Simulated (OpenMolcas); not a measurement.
**Re⁶⁺ among point charges: CASSCF and CASPT2 levels and susceptibility**

Aim: the splitting of the states of Re⁶⁺ in the field of 6 point charges, its lowest levels with spin-orbit coupling and its magnetic susceptibility.

Program: OpenMolcas 26.06. Level of theory: state-averaged CASSCF and CASPT2, spin-orbit coupling by RASSI with atomic mean-field integrals. These are calculated values, not measurements, unless marked.

## (1) Starting point

- Species: Re⁶⁺ (rhenium, Z = 75, 69 electrons)
- Basis: ANO-RCC-VDZP [7s6p4d2f1g], 68 functions
- Scalar Hamiltonian: DKH2, point nucleus
- Inactive shells: 1s 2s 2p 3s 3p 3d 4s 4p 4d 4f 5s 5p
- Active space: 1 electron in 5 orbitals (5d)
- Some configurations of this space: 5d
- Orbitals: optimised for each spin and parity, averaged over all roots

Outer shells as boxes (Hund's rule):

5d
```
5d [↑ ][  ][  ][  ][  ]
```

The ion sits among 6 point charges of -0.75 e arranged as an octahedron (Oh), 1.99 Å from the ion.

The work runs as a chain of OpenMolcas steps in one folder; each step below is one input file. Labels, J, g values, rates, χT and fits are worked out afterwards by a script from the matrices that RASSI stores. The input lists half of the charges; inversion (Group=XYZ) makes the rest.

## (2) Basis and integrals

a.inp

```
&GATEWAY
Coord
1

Re 0.0 0.0 0.0
Basis=ANO-RCC-VDZP
Group=XYZ
NoMove
AngMom=0.0 0.0 0.0
AMFI
XField
3 Angstrom 0
1.990000 0.000000 0.000000 -0.750000
0.000000 1.990000 0.000000 -0.750000
0.000000 0.000000 1.990000 -0.750000
&SEWARD
```

Started as:

```
$ OMP_NUM_THREADS=1 MOLCAS_MEM=1689 MOLCAS_PROJECT=a pymolcas a.inp > a.log
```

Standard output:

```text
Basis set label: RE.ANO-RCC...7S6P4D2F1G.

      Electronic valence basis set:
      ------------------
      Associated Effective Charge  75.000000 au
      Associated Actual Charge     75.000000 au
      Nuclear Model: Point charge

      Shell  nPrim  nBasis  Cartesian Spherical Contaminant
         s      24       7        X
         p      21       6        X
         d      15       4                 X
         f      11       2                 X
         g       4       1                 X
                  Relativistic Douglas-Kroll-Hess integrals:
                    - DKH order of Hamiltonian: 2
                    - DKH order of Properties : 0
                  Atomic mean-field integrals
```

## (3) CASSCF: doublets of even parity, 5 roots

a.inp

```
&RASSCF
FileOrb=start.orb
Symmetry=1
Spin=2
nActEl=1 0 0
Inactive=15 19
Ras2=5 0
CIRoot=5 5 1
SDav=5
CIMx=300
Iter=120 100
PrWF=0.3
OrbListing=Nothing
MaxOrb=0
>>> COPY $Project.JobIph JOB001
```

Started as:

```
$ OMP_NUM_THREADS=1 MOLCAS_MEM=1689 MOLCAS_PROJECT=a pymolcas a.inp > a.log
```

start.orb holds the contracted functions of the basis, ordered by shell, or the orbitals of the step before.

Standard output, cut to the lines that bear on the results:

```text
[...]
      Number of active orbitals                  5
[...]
      Spin quantum number                      0.5
[...]
      Active orbitals                            5   0
[...]
      Number of CSFs                             5
      Number of root(s) required                 5
[...]
      Convergence after  8 iterations
[...]
      Natural orbitals and occupation numbers for root  1
      sym 1:  -0.000000   1.000000   0.000000  -0.000000   0.000000
      Natural orbitals and occupation numbers for root  2
      sym 1:   1.000000   0.000000   0.000000   0.000000  -0.000000
      Natural orbitals and occupation numbers for root  3
      sym 1:  -0.000000   1.000000  -0.000000   0.000000  -0.000000
::    RASSCF root number  1 Total energy: -16676.14294970
::    RASSCF root number  2 Total energy: -16676.14294970
::    RASSCF root number  3 Total energy: -16676.14294970
::    RASSCF root number  4 Total energy: -16676.12602828
::    RASSCF root number  5 Total energy: -16676.12602828
```

## (4) RASSI: spin-orbit coupling between the states

a.inp

```
&RASSI
NrOfJobIphs=1 5
1 2 3 4 5
IphNames
JOB001
EJob
SpinOrbit
DIPRint=1.0
SOCoupling=1000.0
Subsets=2
Property=9
'ANGMOM' 1 'ANGMOM' 2 'ANGMOM' 3 'MLTPL  1' 1 'MLTPL  1' 2 'MLTPL  1' 3
'AMFI' 1 'AMFI' 2 'AMFI' 3
SOProperty=3
'ANGMOM' 1 'ANGMOM' 2 'ANGMOM' 3
```

Standard output, cut to the lines that bear on the results:

```text
SPIN-FREE ENERGIES:
  (Shifted by EMIN (a.u.) =     -16676.1429497018)
 SF State       Relative EMIN(au)   Rel lowest level(eV)    D:o, cm**(-1)      L_eff
     1             0.0000000000        0.0000000000              0.0000         2.0
     2             0.0000000000        0.0000000000              0.0000         2.0
     3             0.0000000000        0.0000000000              0.0000         2.0
     4             0.0169214196        0.4604552839           3713.8223         2.0
     5             0.0169214196        0.4604552839           3713.8223         2.0
     Dipole printing threshold changed to   1.00000000E+00
Eigenvalues of complex Hamiltonian:
   -----------------------------------
  (Shifted by EMIN (a.u.) =     -16676.1429497018)
 SO State       Relative EMIN(au)   Rel lowest level(eV)    D:o, cm**(-1)     J-value
     1            -0.0279946533        0.0000000000              0.0000         1.2
     2            -0.0279946533        0.0000000002              0.0000         1.2
     3            -0.0279946533        0.0000000000              0.0000         1.2
     4            -0.0279946533        0.0000000002              0.0000         1.2
     5             0.0222093227        1.3661197817          11018.4991         2.0
     6             0.0222093227        1.3661197817          11018.4991         2.0
     7             0.0338114116        1.6818287045          13564.8633         1.9
     8             0.0338114116        1.6818287047          13564.8633         1.9
     9             0.0338114116        1.6818287045          13564.8633         2.0
    10             0.0338114116        1.6818287047          13564.8633         2.0
Weights of the five most important spin-orbit-free states for each spin-orbit state.
[...]
```

These steps took 2.7 s in all on 1 thread of Arm Neoverse N1, shared host.

Spin-free states, with their symmetry labels:

```
state  degeneracy  E (cm-1)  free-ion L (%)
  2T2           3         0         D (100)
   2E           2      3714         D (100)
```

With spin-orbit coupling:

```csv
E (cm-1),Degeneracy,Label,2S+1,g
0.0,4,Γ8,2,
11018,2,Γ7,2,2.00 2.00 2.00
13565,4,Γ8,2,
```

Principal g values are given for doublets only; a zero marks a field direction without first-order Zeeman splitting.

Powder χT (cm³ K/mol): 0.28 at 2 K, 0.28 at 5 K, 0.28 at 10 K, 0.28 at 20 K, 0.28 at 50 K, 0.28 at 100 K, 0.28 at 150 K, 0.28 at 200 K, 0.28 at 250 K, 0.28 at 300 K.

A ligand-field fit to the states below 45000 cm-1 gives 10Dq = 3714 cm-1, the gap between the two states.

## (5) CASPT2: IPEA 0.25, imaginary shift 0.1 (closed shells correlated: 5s 5p)

a.inp

```
>>> COPY JOB001 $Project.JobIph
&CASPT2
Multistate=5 1 2 3 4 5
NoMult
Frozen=14 16
IPEA=0.25
Imaginary=0.1
MaxIter=60
WThr=0.0 0.3 0.05
PrWF=0.5
NoMix
```

Started as:

```
$ OMP_NUM_THREADS=1 MOLCAS_MEM=1689 MOLCAS_PROJECT=a pymolcas a.inp > a.log
```

Standard output:

```text
Orbital specifications:
      -----------------------

      Symmetry species                           1   2
                                                ag  au
      Frozen orbitals                           14  16
      Inactive orbitals                          1   3
      Active orbitals                            5   0
      Secondary orbitals                        16  13
      Deleted orbitals                           0   0
      Number of basis functions                 36  32
Type of calculation                        SS-CASPT2
      Fock operator                              state-specific
      IPEA shift                                 0.25
      Real shift                                 0.00
      Imaginary shift                            0.10
      The input orbitals will be transformed to quasi-canonical
Reference energy:      -16676.1429497018
      E2 (Non-variational):      -0.1476927055
      Shift correction:          -0.0000436111
      E2 (Variational):          -0.1477363166
      Total energy:          -16676.2906860184
      Residual norm:              0.0000000522
      Reference weight:           0.97633
      Contributions to the CASPT2 correlation energy
      Active & Virtual Only:          0.0000000000
      One Inactive Excited:          -0.0298564261
      Two Inactive Excited:          -0.1178362795
Reference energy:      -16676.1429497018
      E2 (Non-variational):      -0.1475372140
      Shift correction:          -0.0000434247
      E2 (Variational):          -0.1475806387
      Total energy:          -16676.2905303405
      Residual norm:              0.0000000515
      Reference weight:           0.97638
      Contributions to the CASPT2 correlation energy
      Active & Virtual Only:          0.0000000000
      One Inactive Excited:          -0.0297008211
      Two Inactive Excited:          -0.1178363929
::    CASPT2 Root  1     Total energy: -16676.29068602
::    CASPT2 Root  2     Total energy: -16676.29053034
::    CASPT2 Root  3     Total energy: -16676.29053853
::    CASPT2 Root  4     Total energy: -16676.27324525
::    CASPT2 Root  5     Total energy: -16676.27327930
```

Time for this run: 1 s (1 thread of Arm Neoverse N1, shared host).

SS-CASPT2: lowest energy less the reference's lowest, -0.1476 hartree; reference weights 0.976 to 0.977.

States without spin-orbit coupling:

```
state  degeneracy  E (cm-1)  free-ion L (%)
  2T2           3         0         D (100)
   2E           2      3802         D (100)
```

With spin-orbit coupling:

```csv
E (cm-1),Degeneracy,Label,2S+1,g
0,4,Γ8,2,
10990,2,Γ7,2,2.00 2.00 2.00
13610,4,Γ8,2,
```

Powder χT (cm³ K/mol): 0.27 at 2 K, 0.27 at 5 K, 0.27 at 10 K, 0.27 at 20 K, 0.28 at 50 K, 0.28 at 100 K, 0.28 at 150 K, 0.28 at 200 K, 0.28 at 250 K, 0.28 at 300 K.

A ligand-field fit to the states below 45000 cm-1 gives 10Dq = 3802 cm-1, the gap between the two states.

## (6) The methods side by side

A. CASSCF
B. SS-CASPT2, IPEA 0.25, imaginary shift 0.1 (closed shells correlated: 5s 5p)

```
method  ground state  first state of that spin (cm-1)  first gap with spin-orbit (cm-1)  χT at 300 K
     A           2T2                          2E 3714                           11018.5         0.28
     B           2T2                          2E 3802                           10994.5         0.28
```

## (7) What came out

```
                                            quantity                                                                        value
                                              method  SS-CASPT2, IPEA 0.25, imaginary shift 0.1 (closed shells correlated: 5s 5p)
                              spin-free ground state                                              2T2, 3-fold in its orbital part
first state of the same spin within the active space                                                              2E at 3800 cm⁻¹
                                        lowest level                                                                    4-fold Γ8
                                          next level                                                                 10994.5 cm⁻¹
                                         χT at 300 K                                                               0.28 cm³ K/mol
                           effective moment at 300 K                                                                      1.49 μB
```

Cost by method:

```
                                              method  time of its own steps  time with the reference
                                           A. CASSCF                  2.7 s                    2.7 s
B. SS-CASPT2, IPEA 0.25, imaginary shift 0.1, +5s 5p                    1 s                    3.7 s
```

Times are of one thread on a shared host.

What this shows: The spin-free ground state (2T2) comes to 100 % from free-ion D terms and keeps the highest spin of the shell. χT at 300 K is 0.28, against 0.38 cm³ K/mol for the spin alone, so orbital moment lowers it. A ligand-field fit to the states below 45000 cm-1 gives 10Dq = 3802 cm-1, the gap between the two states. CASPT2 does not keep the components of a term degenerate, and the means are used. The field of point charges can differ much from that of real complexes. Point charges carry no covalency, so the field is a model and not that of real ligands.
